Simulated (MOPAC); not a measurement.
# One shape, several levels: CH4ClOSb (SMILES C[O][SbH][Cl])

Wanted: a comparison of 6 runs (AM1, MNDO, PM3, PM6, PM6-D3H4, PM7) of CH4ClOSb. 

The calculation is run with MOPAC 23.2.5.

5 further runs of the same task are left out: 1 that didn't finish, 4 set aside as unsound or not needed.

## 1. The molecule

CH4ClOSb has 8 atoms, charge 0, and is taken as a singlet. SMILES: `C[O][SbH][Cl]`. The shape comes from GFN2-xTB, which is rough for such elements, and wasn't checked as a minimum. This is one conformer, not always the lowest.

Bond lengths: C1–O2 1.398 Å, O2–Sb3 1.978 Å, Sb3–Cl4 2.352 Å, C1–H5 1.093 Å, C1–H6 1.093 Å, C1–H7 1.091 Å, Sb3–H8 1.695 Å. Angles: C1–O2–Sb3 121.3°, O2–Sb3–Cl4 94.7°, O2–C1–H5 111.8°, O2–C1–H6 112.1°, O2–C1–H7 106.4°, O2–Sb3–H8 84.5°, Cl4–Sb3–H8 92.8°, H5–C1–H6 108.9°, H5–C1–H7 108.7°, H6–C1–H7 108.8°.

## 2. Energy and gradient at AM1 (run 1)

Contents of calc.mop:

```
AM1 DISP GRADIENTS BONDS 1SCF AUX(PRECISION=6) THREADS=1
gradient of CH4ClOSb

C 0.127280 1 1.244410 1 0.016620 1
O 0.527920 1 -0.015280 1 0.472720 1
Sb -0.750640 1 -1.519910 1 0.591030 1
Cl -0.658620 1 -2.032350 1 -1.702500 1
H -0.280530 1 1.198740 1 -0.996270 1
H -0.612950 1 1.704520 1 0.676280 1
H 1.022520 1 1.867260 1 0.005180 1
H 0.625010 1 -2.447410 1 0.936930 1
```

Run with:

```console
$ mopac calc.mop
```

calc.out:

```text
MOPAC v23.2.5
AM1 CALCULATION RESULTS
[...]
           Empirical Formula: C H4 O Sb Cl  =     8 atoms
      MOLECULAR POINT GROUP   :   C1
[...]
     SCF FIELD WAS ACHIEVED
[...]
                              SUM =        -59.69584 KCAL/MOL = FINAL HEAT OF FORMATION
          TOTAL ENERGY            =      -1000.78342 EV
          ELECTRONIC ENERGY       =      -2484.41282 EV
          CORE-CORE REPULSION     =       1483.62941 EV
          COSMO AREA              =        130.70 SQUARE ANGSTROMS
          COSMO VOLUME            =        123.84 CUBIC ANGSTROMS
          GRADIENT NORM           =         76.18825          =       26.93661 PER ATOM
          IONIZATION POTENTIAL    =         10.159502 EV
          HOMO LUMO ENERGIES (EV) =        -10.160 -0.206
          NO. OF FILLED LEVELS    =         13
          MOLECULAR WEIGHT        =        189.2450         POINT GROUP:  C1
[...]
                             CARTESIAN COORDINATES
   1    C        0.127280000     1.244410000     0.016620000
   2    O        0.527920000    -0.015280000     0.472720000
   3   Sb       -0.750640000    -1.519910000     0.591030000
   4   Cl       -0.658620000    -2.032350000    -1.702500000
   5    H       -0.280530000     1.198740000    -0.996270000
   6    H       -0.612950000     1.704520000     0.676280000
   7    H        1.022520000     1.867260000     0.005180000
   8    H        0.625010000    -2.447410000     0.936930000
           Empirical Formula: C H4 O Sb Cl  =     8 atoms
      MOLECULAR POINT GROUP   :   C1
[...]
              NET ATOMIC CHARGES AND DIPOLE CONTRIBUTIONS
  ATOM NO.   TYPE          CHARGE      No. of ELECS.   s-Pop       p-Pop
    1          C          -0.034593        4.0346     1.21673     2.81786
    2          O          -0.563399        6.5634     1.89894     4.66445
    3         Sb           1.132288        3.8677     1.81938     2.04833
    4         Cl          -0.485322        7.4853     1.99414     5.49118
    5          H           0.052046        0.9480     0.94795
    6          H           0.036847        0.9632     0.96315
    7          H           0.090548        0.9095     0.90945
    8          H          -0.228416        1.2284     1.22842
 DIPOLE           X         Y         Z       TOTAL
 POINT-CHG.    -4.417     0.405     4.746     6.496
 HYBRID         2.460     0.088    -1.347     2.806
 SUM           -1.957     0.492     3.399     3.953
[...]
 * JOB ENDED NORMALLY *
[...]
```

Wall time 0.04 s (1 thread of Arm Neoverse N1, shared host).

## 3. Energy and forces at MNDO (run 2)

Contents of ch4closb.mop:

```
MNDO 1SCF BONDS DISP GRADIENTS AUX(PRECISION=6) THREADS=1
CH4ClOSb

C 0.127280 1 1.244410 1 0.016620 1
O 0.527920 1 -0.015280 1 0.472720 1
Sb -0.750640 1 -1.519910 1 0.591030 1
Cl -0.658620 1 -2.032350 1 -1.702500 1
H -0.280530 1 1.198740 1 -0.996270 1
H -0.612950 1 1.704520 1 0.676280 1
H 1.022520 1 1.867260 1 0.005180 1
H 0.625010 1 -2.447410 1 0.936930 1
```

Run with:

```console
$ mopac ch4closb.mop
```

ch4closb.out:

```text
MOPAC v23.2.5
MNDO CALCULATION RESULTS
[...]
           Empirical Formula: C H4 O Sb Cl  =     8 atoms
      MOLECULAR POINT GROUP   :   C1
[...]
     SCF FIELD WAS ACHIEVED
[...]
                              SUM =        -48.76466 KCAL/MOL = FINAL HEAT OF FORMATION
          TOTAL ENERGY            =       -983.99321 EV
          ELECTRONIC ENERGY       =      -2465.14892 EV
          CORE-CORE REPULSION     =       1481.15571 EV
          COSMO AREA              =        130.70 SQUARE ANGSTROMS
          COSMO VOLUME            =        123.84 CUBIC ANGSTROMS
          GRADIENT NORM           =        112.40202          =       39.74012 PER ATOM
          IONIZATION POTENTIAL    =         10.856011 EV
          HOMO LUMO ENERGIES (EV) =        -10.856 -1.421
          NO. OF FILLED LEVELS    =         13
          MOLECULAR WEIGHT        =        189.2450         POINT GROUP:  C1
[...]
                             CARTESIAN COORDINATES
   1    C        0.127280000     1.244410000     0.016620000
   2    O        0.527920000    -0.015280000     0.472720000
   3   Sb       -0.750640000    -1.519910000     0.591030000
   4   Cl       -0.658620000    -2.032350000    -1.702500000
   5    H       -0.280530000     1.198740000    -0.996270000
   6    H       -0.612950000     1.704520000     0.676280000
   7    H        1.022520000     1.867260000     0.005180000
   8    H        0.625010000    -2.447410000     0.936930000
           Empirical Formula: C H4 O Sb Cl  =     8 atoms
      MOLECULAR POINT GROUP   :   C1
[...]
              NET ATOMIC CHARGES AND DIPOLE CONTRIBUTIONS
  ATOM NO.   TYPE          CHARGE      No. of ELECS.   s-Pop       p-Pop
    1          C           0.219459        3.7805     1.20931     2.57124
    2          O          -0.503722        6.5037     1.84953     4.65420
    3         Sb           0.898096        4.1019     1.88715     2.21475
    4         Cl          -0.411810        7.4118     1.98975     5.42206
    5          H          -0.020772        1.0208     1.02077
    6          H          -0.038278        1.0383     1.03828
    7          H           0.010725        0.9893     0.98927
    8          H          -0.153697        1.1537     1.15370
 DIPOLE           X         Y         Z       TOTAL
 POINT-CHG.    -3.346     0.282     4.075     5.280
 HYBRID         0.594     0.180    -0.570     0.843
 SUM           -2.753     0.462     3.504     4.480
[...]
 * JOB ENDED NORMALLY *
[...]
```

Run time: 0.04 s. Hardware: 1 thread of Arm Neoverse N1, shared host.

Runs 3 to 4 aren't shown in full; the table further down has their settings and results.

## 4. Energy and forces at PM6-D3H4 (run 5)

Contents of input.mop:

```
PM6-D3H4 1SCF BONDS GRADIENTS DISP THREADS=1 AUX(PRECISION=6)
CH4ClOSb charge 0

C      0.127280 1     1.244410 1     0.016620 1
O      0.527920 1    -0.015280 1     0.472720 1
Sb    -0.750640 1    -1.519910 1     0.591030 1
Cl    -0.658620 1    -2.032350 1    -1.702500 1
H     -0.280530 1     1.198740 1    -0.996270 1
H     -0.612950 1     1.704520 1     0.676280 1
H      1.022520 1     1.867260 1     0.005180 1
H      0.625010 1    -2.447410 1     0.936930 1
```

Run with:

```console
$ mopac input.mop
```

input.out:

```text
MOPAC v23.2.5
PM6-D3H4 CALCULATION RESULTS
[...]
           Empirical Formula: C H4 O Sb Cl  =     8 atoms
      MOLECULAR POINT GROUP   :   C1
[...]
     SCF FIELD WAS ACHIEVED
[...]
                              SUM =        -38.36614 KCAL/MOL = FINAL HEAT OF FORMATION
          TOTAL ENERGY            =       -848.65773 EV
          ELECTRONIC ENERGY       =      -2311.49494 EV
          CORE-CORE REPULSION     =       1462.83721 EV
          COSMO AREA              =        130.70 SQUARE ANGSTROMS
          COSMO VOLUME            =        123.84 CUBIC ANGSTROMS
          GRADIENT NORM           =         77.52423          =       27.40896 PER ATOM
          IONIZATION POTENTIAL    =          9.906147 EV
          HOMO LUMO ENERGIES (EV) =         -9.906 -0.142
          NO. OF FILLED LEVELS    =         13
          MOLECULAR WEIGHT        =        189.2450         POINT GROUP:  C1
[...]
                             CARTESIAN COORDINATES
   1    C        0.127280000     1.244410000     0.016620000
   2    O        0.527920000    -0.015280000     0.472720000
   3   Sb       -0.750640000    -1.519910000     0.591030000
   4   Cl       -0.658620000    -2.032350000    -1.702500000
   5    H       -0.280530000     1.198740000    -0.996270000
   6    H       -0.612950000     1.704520000     0.676280000
   7    H        1.022520000     1.867260000     0.005180000
   8    H        0.625010000    -2.447410000     0.936930000
           Empirical Formula: C H4 O Sb Cl  =     8 atoms
      MOLECULAR POINT GROUP   :   C1
[...]
              NET ATOMIC CHARGES AND DIPOLE CONTRIBUTIONS
  ATOM NO.   TYPE          CHARGE      No. of ELECS.   s-Pop       p-Pop       d-Pop
    1          C          -0.120543        4.1205     1.07490     3.04564
    2          O          -0.770337        6.7703     1.76883     5.00150
    3         Sb           1.066857        3.9331     1.53512     2.38622     0.01180
    4         Cl          -0.459488        7.4595     1.99532     5.46174     0.00242
    5          H           0.120691        0.8793     0.87931
    6          H           0.112103        0.8879     0.88790
    7          H           0.147816        0.8522     0.85218
    8          H          -0.097100        1.0971     1.09710
 DIPOLE           X         Y         Z       TOTAL
 POINT-CHG.    -4.478     0.113     4.381     6.266
 HYBRID         2.847     0.187    -1.832     3.391
 SUM           -1.631     0.300     2.549     3.041
[...]
 * JOB ENDED NORMALLY *
[...]
```

It took 0.04 s on 1 thread of Arm Neoverse N1, shared host.

## 5. Energy and forces at PM7 (run 6)

Contents of job.mop:

```
PM7 1SCF DISP GRADIENTS BONDS AUX(PRECISION=9) THREADS=1
CH4ClOSb, PM7

C 0.127280 1 1.244410 1 0.016620 1
O 0.527920 1 -0.015280 1 0.472720 1
Sb -0.750640 1 -1.519910 1 0.591030 1
Cl -0.658620 1 -2.032350 1 -1.702500 1
H -0.280530 1 1.198740 1 -0.996270 1
H -0.612950 1 1.704520 1 0.676280 1
H 1.022520 1 1.867260 1 0.005180 1
H 0.625010 1 -2.447410 1 0.936930 1
```

Run with:

```console
$ mopac job.mop
```

job.out:

```text
MOPAC v23.2.5
PM7 CALCULATION RESULTS
[...]
           Empirical Formula: C H4 O Sb Cl  =     8 atoms
      MOLECULAR POINT GROUP   :   C1
[...]
     SCF FIELD WAS ACHIEVED
[...]
                              SUM =        -37.65824 KCAL/MOL = FINAL HEAT OF FORMATION
          TOTAL ENERGY            =       -861.40656 EV
          ELECTRONIC ENERGY       =      -2345.00163 EV
          CORE-CORE REPULSION     =       1483.59507 EV
          COSMO AREA              =        130.70 SQUARE ANGSTROMS
          COSMO VOLUME            =        123.84 CUBIC ANGSTROMS
          GRADIENT NORM           =         36.77657          =       13.00248 PER ATOM
          IONIZATION POTENTIAL    =         10.300391 EV
          HOMO LUMO ENERGIES (EV) =        -10.300 -0.722
          NO. OF FILLED LEVELS    =         13
          MOLECULAR WEIGHT        =        189.2450         POINT GROUP:  C1
[...]
                             CARTESIAN COORDINATES
   1    C        0.127280000     1.244410000     0.016620000
   2    O        0.527920000    -0.015280000     0.472720000
   3   Sb       -0.750640000    -1.519910000     0.591030000
   4   Cl       -0.658620000    -2.032350000    -1.702500000
   5    H       -0.280530000     1.198740000    -0.996270000
   6    H       -0.612950000     1.704520000     0.676280000
   7    H        1.022520000     1.867260000     0.005180000
   8    H        0.625010000    -2.447410000     0.936930000
           Empirical Formula: C H4 O Sb Cl  =     8 atoms
      MOLECULAR POINT GROUP   :   C1
[...]
              NET ATOMIC CHARGES AND DIPOLE CONTRIBUTIONS
  ATOM NO.   TYPE          CHARGE      No. of ELECS.   s-Pop       p-Pop       d-Pop
    1          C          -0.080136        4.0801     1.05530     3.02484
    2          O          -0.664534        6.6645     1.78291     4.88162
    3         Sb           0.746378        4.2536     1.92784     2.10850     0.21728
    4         Cl          -0.344523        7.3445     1.98041     5.36067     0.00345
    5          H           0.122460        0.8775     0.87754
    6          H           0.114037        0.8860     0.88596
    7          H           0.142733        0.8573     0.85727
    8          H          -0.036414        1.0364     1.03641
 DIPOLE           X         Y         Z       TOTAL
 POINT-CHG.    -3.244     0.831     3.045     4.526
 HYBRID         0.577    -0.138     0.078     0.598
 SUM           -2.668     0.693     3.123     4.165
[...]
 * JOB ENDED NORMALLY *
[...]
```

It took 0.04 s on 1 thread of Arm Neoverse N1, shared host.

## 6. The series

| run | level | heat of formation (kcal/mol) | dipole moment (D) | HOMO energy (eV) | LUMO energy (eV) | wall time |
| --- | --- | --- | --- | --- | --- | --- |
| 1 | AM1 | -59.70 | 3.95 | -10.16 | -0.21 | 0.04 s |
| 2 | MNDO | -48.76 | 4.48 | -10.86 | -1.42 | 0.04 s |
| 3 | PM3 | -47.85 | 4.21 | -10.44 | -1.21 | 0.04 s |
| 4 | PM6 | -43.46 | 3.04 | -9.91 | -0.14 | 0.04 s |
| 5 | PM6-D3H4 | -38.37 | 3.04 | -9.91 | -0.14 | 0.04 s |
| 6 | PM7 | -37.66 | 4.17 | -10.30 | -0.72 | 0.04 s |

## 7. Summary of results

```
                                        quantity           value
                             run 6: total energy    -31.65611 Eh
                            run 6: dipole moment          4.17 D
                              run 6: HOMO energy       -10.30 eV
                              run 6: LUMO energy        -0.72 eV
                            run 6: HOMO–LUMO gap         9.58 eV
                        run 6: dispersion energy    -1.36 kJ/mol
run 6: heat of formation at this unrelaxed shape  -37.7 kcal/mol
                 run 6: largest force on an atom      0.899 eV/Å
```

The dipole moment (its size) runs from 3.04 D (PM6) to 4.48 D (MNDO). The HOMO–LUMO gap runs from 9.22 eV (PM3) to 9.95 eV (AM1). Force-field and semi-empirical energies have zeros of their own, so their totals don't compare. All runs together took 0.24 s, the longest 0.04 s.
